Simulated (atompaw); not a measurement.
# Selenium: generating and testing a PAW (atompaw) potential

Task: generate the file, and judge it by its logarithmic derivatives, its ghosts and its cutoff.

Program: atompaw 4.2.0.5. Reference atom: PBE, scalar-relativistic, spherical and spin-unpolarised. All values are calculated.

### Step 1. The design

The settings as typed:

* element: selenium (Se, Z = 34)
* type: PAW
* frozen core: [Ar] 3d10
* valence charge: 6
* reference configuration: 4s2 4p4
* partial waves: 4s (bound): rc 1.40 bohr; 4s channel at 1.5 Ry: rc 1.40 bohr; 4p (bound): rc 2.10 bohr; 4p channel at 3.5 Ry: rc 2.10 bohr; 4d channel at -0.1 Ry: rc 2.10 bohr; 4d channel at 0.55 Ry: rc 2.10 bohr
* local potential: vpsmatchnc scheme with l = 3 at -0.5 Ry, radius 1.45 bohr
* core correction: smooth core density matched at 1.95 bohr
* augmentation charge: gaussian compensation charge, radius 1.75 bohr; PAW radius 2.10 bohr; waves and projectors: custom rrkj vanderbiltortho

An earlier all-electron run gives the scale for the radii.

All-electron outer shells of the reference configuration (PBE, scalar-relativistic, ld1.x):

| shell | level (eV) | outermost node (bohr) | outermost maximum (bohr) |
| --- | --- | --- | --- |
| 3p | -152.98 | 0.21 | 0.50 |
| 3d | -53.12 | – | 0.45 |
| 4s | -17.29 | 0.70 | 1.51 |
| 4p | -6.51 | 0.74 | 1.82 |

### Step 2. Generation

Input file Se.input:

```
Se 34
GGA-PBE scalarrelativistic loggrid 1500 logderivrange -3 5 201
4 4 3 0 0 0
4 1 4
0 0 0
c
c
c
v
c
c
v
c
2
2.10 1.75 1.45 1.95
y
1.5
n
y
3.5
n
y
-0.1
y
0.55
n
custom rrkj vanderbiltortho gaussian
3 -0.5 vpsmatchnc
1.40
1.40
2.10
2.10
2.10
2.10
PWSCFOUT
UPFDX 0.0125d0 UPFXMIN -7.d0 UPFZMESH 34.d0
END
```

Launch:

```bash
atompaw < Se.input > Se.log
```

The output, the file Se (summary file):

```text
 Completed calculations for Se (AE)

 Exchange-correlation type: GGA, Perdew-Burke-Ernzerhof

 Radial integration grid is logarithmic 
 r0 =   2.4881001E-04 h =   8.4595402E-03   n =      1500 rmax =   8.0000000E+01

 Scalar relativistic calculation

 AEatom converged in  43 iterations
   nz     =  34.00
   delta  =       3.205050692312E-16

 All Electron Orbital energies:         
  n  l      occupancy      energy
  1  0      2.0000000E+00 -9.1911085E+02
  2  0      2.0000000E+00 -1.1812693E+02
  3  0      2.0000000E+00 -1.5692922E+01
  4  0      2.0000000E+00 -1.2706009E+00
  2  1      6.0000000E+00 -1.0389866E+02
  3  1      6.0000000E+00 -1.1243822E+01
  4  1      4.0000000E+00 -4.7858400E-01
  3  2      1.0000000E+01 -3.9046079E+00

 Total energy
   Total                    :    -4859.92702263405772

 ---
 Completed calculations for Se (SC)

 Exchange-correlation type: GGA, Perdew-Burke-Ernzerhof

 Radial integration grid is logarithmic 
 r0 =   2.4881001E-04 h =   8.4595402E-03   n =      1500 rmax =   8.0000000E+01

 Scalar relativistic calculation

 SCatom converged in   2 iterations
   nz     =  34.00
   delta  =       9.405456293646E-17

 Valence Electron Orbital energies:         
  n  l      occupancy      energy
   4  0      2.0000000E+00 -1.2706009E+00
   4  1      4.0000000E+00 -4.7858400E-01

 Total energy
   Total                    :    -4859.92702263213778
   Valence                  :     -189.06481013767865

 PAW parameters: 
       lmax =            2
         rc =    2.1049869644850636     
        irc =         1070
   rc_shape =    1.7623285095318639     
    rc_vloc =    1.4506854988493854     
    rc_core =    1.9506527537823519     
   Vloc: VPS match (norm-conservation) with l= 3;e=  -5.0000E-01
   Projector type: RRKJ pseudization + Vanderbilt ortho.
   Gaussian compensation charge shape with gausstol =   1.0000E-04

 Number of basis functions     6
 No.   n  nodes  l      Energy         Cp coeff         Occ
  1    4    3    0   -0.1270601E+01  0.6695127E+02  0.2000000E+01
  2  999    4    0    0.1500000E+01  0.5691503E+01  0.0000000E+00
  3    4    2    1   -0.4785840E+00  0.2208921E+02  0.4000000E+01
  4  999    3    1    0.3500000E+01  0.1203375E+01  0.0000000E+00
  5  999    1    2   -0.1000000E+00  0.6088036E+03  0.0000000E+00
  6  999    2    2    0.5500000E+00  0.4200365E+03  0.0000000E+00

 Eigenvalues of overlap operator (in the basis of projectors):
    1        1.61678462E-01
    2        2.64445448E-01
    3        1.07843759E+00
    4        9.49888606E+00
    5        6.87483110E+02
    6        8.58137015E+03

 Orbital leakage outside PAW augmentation regions
   orb  is_core?  %out_of_sphere
   1 0    T           0.00
   2 0    T           0.00
   3 0    T           0.00
   4 0    F          27.82
   2 1    T           0.00
   3 1    T           0.01
   4 1    F          51.52
   3 2    T           0.17

 Summary of PAW energies
   Total valence energy     :   -189.06484315778789
   Smooth energy            :     29.84891092407472
   One center               :   -218.91375408186261
   Smooth kinetic           :      6.88119135957093
   Vloc energy              :     -2.43272474489805
   Smooth exch-corr         :     -4.84768369383034
   One-center xc            :   -170.75495339351943

  Detected negative values for pseudo core + nhat
    which may cause trouble 
  Please try reducing rc_core and or adjusting compensation charge shape
```

Run time: 8.7 s. Hardware: 1 thread of Intel Xeon Platinum 8488C, shared host.

All-electron and pseudo partial waves u(r) = r·R(r), from the program's wave files:

| r (bohr) | 4p AE | 4p PS | 4s AE | 4s PS |
| --- | --- | --- | --- | --- |
| 0.081 | 0.1794 | 0.0051 | 0.1327 | 0.0230 |
| 0.162 | 0.1120 | 0.0203 | 0.2179 | 0.0479 |
| 0.242 | -0.0842 | 0.0448 | -0.0367 | 0.0764 |
| 0.323 | -0.2412 | 0.0781 | -0.2852 | 0.1105 |
| 0.404 | -0.3076 | 0.1191 | -0.3972 | 0.1510 |
| 0.485 | -0.2937 | 0.1663 | -0.3770 | 0.1986 |
| 0.565 | -0.2265 | 0.2175 | -0.2695 | 0.2523 |
| 0.646 | -0.1280 | 0.2724 | -0.1146 | 0.3128 |
| 0.727 | -0.0162 | 0.3287 | 0.0557 | 0.3784 |
| 0.808 | 0.0971 | 0.3848 | 0.2214 | 0.4471 |
| 0.888 | 0.2037 | 0.4386 | 0.3695 | 0.5160 |
| 0.969 | 0.3022 | 0.4900 | 0.4982 | 0.5842 |
| 1.050 | 0.3894 | 0.5374 | 0.6038 | 0.6485 |
| 1.131 | 0.4646 | 0.5797 | 0.6868 | 0.7063 |
| 1.212 | 0.5280 | 0.6164 | 0.7490 | 0.7554 |
| 1.292 | 0.5798 | 0.6468 | 0.7922 | 0.7934 |
| 1.373 | 0.6220 | 0.6716 | 0.8198 | 0.8199 |
| 1.454 | 0.6548 | 0.6905 | 0.8337 | 0.8337 |
| 1.535 | 0.6792 | 0.7039 | 0.8359 | 0.8359 |
| 1.615 | 0.6959 | 0.7122 | 0.8286 | 0.8286 |
| 1.696 | 0.7061 | 0.7161 | 0.8135 | 0.8135 |
| 1.777 | 0.7107 | 0.7161 | 0.7924 | 0.7924 |
| 1.858 | 0.7102 | 0.7127 | 0.7665 | 0.7665 |
| 1.938 | 0.7057 | 0.7065 | 0.7375 | 0.7375 |
| 2.019 | 0.6976 | 0.6977 | 0.7057 | 0.7057 |
| 2.100 | 0.6865 | 0.6865 | 0.6723 | 0.6723 |

### Step 3. Scattering by logarithmic derivatives

Taken from the files of the generation run. The phase is arctan(r·u′/u) with u = r·R, unwrapped, with energies in Ry. A pole is an energy at which the radial function vanishes at the test radius. The pseudo phase is shifted by a multiple of π to meet the all-electron one at the reference energy. Levels narrower than the energy grid can be missing from the poles. The last column is the largest difference on the grid between −1 and +1 Ry.

| channel | radius (bohr) | reference (Ry) | poles AE | poles PS | window around the reference with phases within 0.05 rad (Ry) | largest difference near zero (rad) |
| --- | --- | --- | --- | --- | --- | --- |
| s | 2.10 | -1.27 | 0.39 | 0.39 | the whole range | 0.000 |
| p | 2.10 | -0.48 | 1.90 | 1.90 | the whole range | 0.001 |
| d | 2.10 | -0.10 | 4.52 | 2.84 | below 2.2 | 0.000 |

Phases (rad) along the scan:

| E (Ry) | p AE | p PS | d AE | d PS |
| --- | --- | --- | --- | --- |
| -3.00 | 1.216 | 1.215 | 1.320 | 1.311 |
| -2.52 | 1.159 | 1.158 | 1.295 | 1.290 |
| -2.04 | 1.070 | 1.069 | 1.267 | 1.264 |
| -1.56 | 0.908 | 0.907 | 1.231 | 1.230 |
| -1.08 | 0.555 | 0.554 | 1.184 | 1.183 |
| -0.60 | -0.217 | -0.217 | 1.116 | 1.115 |
| -0.12 | -0.938 | -0.938 | 1.009 | 1.009 |
| 0.36 | -1.257 | -1.257 | 0.820 | 0.820 |
| 0.84 | -1.409 | -1.410 | 0.441 | 0.441 |
| 1.32 | -1.499 | -1.499 | -0.245 | -0.251 |
| 1.80 | -1.560 | -1.560 | -0.857 | -0.879 |
| 2.28 | -1.607 | -1.607 | -1.170 | -1.221 |
| 2.76 | -1.647 | -1.647 | -1.331 | -1.494 |
| 3.24 | -1.685 | -1.685 | -1.428 | -4.088 |
| 3.72 | -1.724 | -1.724 | -1.494 | -4.484 |
| 4.20 | -1.767 | -1.768 | -1.544 | -4.575 |
| 4.68 | -1.820 | -1.822 | -1.584 | -4.626 |

### Step 4. Plane-wave convergence, by spherical Bessel functions

A separate test, outside the generator: the pseudo-atom's Hamiltonian at the reference potential is diagonalised in spherical Bessel functions j_l(qr) that vanish at 20 bohr, with q² up to the cutoff.

All-electron valence levels (Ry): 4s -1.2706, 4p -0.4786. The lowest levels of each channel (Ry) by cutoff; the last column sums, over occupied levels, occupation times the distance from the level at 400 Ry. A positive value at high cutoff is not a bound level.

| cutoff (Ry) | s #1 | s #2 | p #1 | d #1 | f #1 | Σ f·Δε (mRy) |
| --- | --- | --- | --- | --- | --- | --- |
| 8 | -1.2462 | -0.0338 | -0.4648 | 0.0662 | 0.1155 | 104.3 |
| 12 | -1.2615 | -0.0344 | -0.4766 | 0.0661 | 0.1155 | 26.6 |
| 18 | -1.2685 | -0.0345 | -0.4785 | 0.0661 | 0.1155 | 4.7 |
| 25 | -2.1644 | -1.2686 | -0.4786 | 0.0661 | 0.1155 | 4.4 |
| 35 | -6.0223 | -1.2702 | -0.4786 | 0.0661 | 0.1155 | 1.0 |
| 45 | -7.9878 | -1.2705 | -0.4786 | 0.0661 | 0.1155 | 0.3 |
| 400 | -10.0719 | -1.2707 | -0.4786 | 0.0661 | 0.1155 | 0.0 |

The sum stays within 10 mRy from 18 Ry and within 1 mRy from 35 Ry. The sum leaves out empty levels, which can need more. Ghost test: ghost state, bound below the all-electron valence or empty levels of the same l: s at -137.0 eV.

### Step 5. Results

```
                                                quantity             value
               cutoffs for 10 and 1 mRy, occupied levels   18 Ry and 35 Ry
                                            bound ghosts   s at -137.04 eV
largest phase difference near zero energy, channels read         0.001 rad
         lowest eigenvalue of the overlap (Bessel basis)         0.276 (p)
        share of valence orbitals outside the PAW sphere  4s 28 %, 4p 52 %
                                                UPF file       not written
```

**Reading.** A bound ghost (s) makes it unfit for use: electrons can fall into a state that the atom doesn't have. It counts as soft on the atom at that tolerance, with 18 Ry needed at the looser tolerance. The slowest occupied level is 4s: taken alone it needs 35 Ry to come within 1 mRy, against 15 Ry for 4p. Near zero energy the phases of the channels with partial waves agree within 0.001 rad. All of this concerns the isolated atom, not yet a solid.
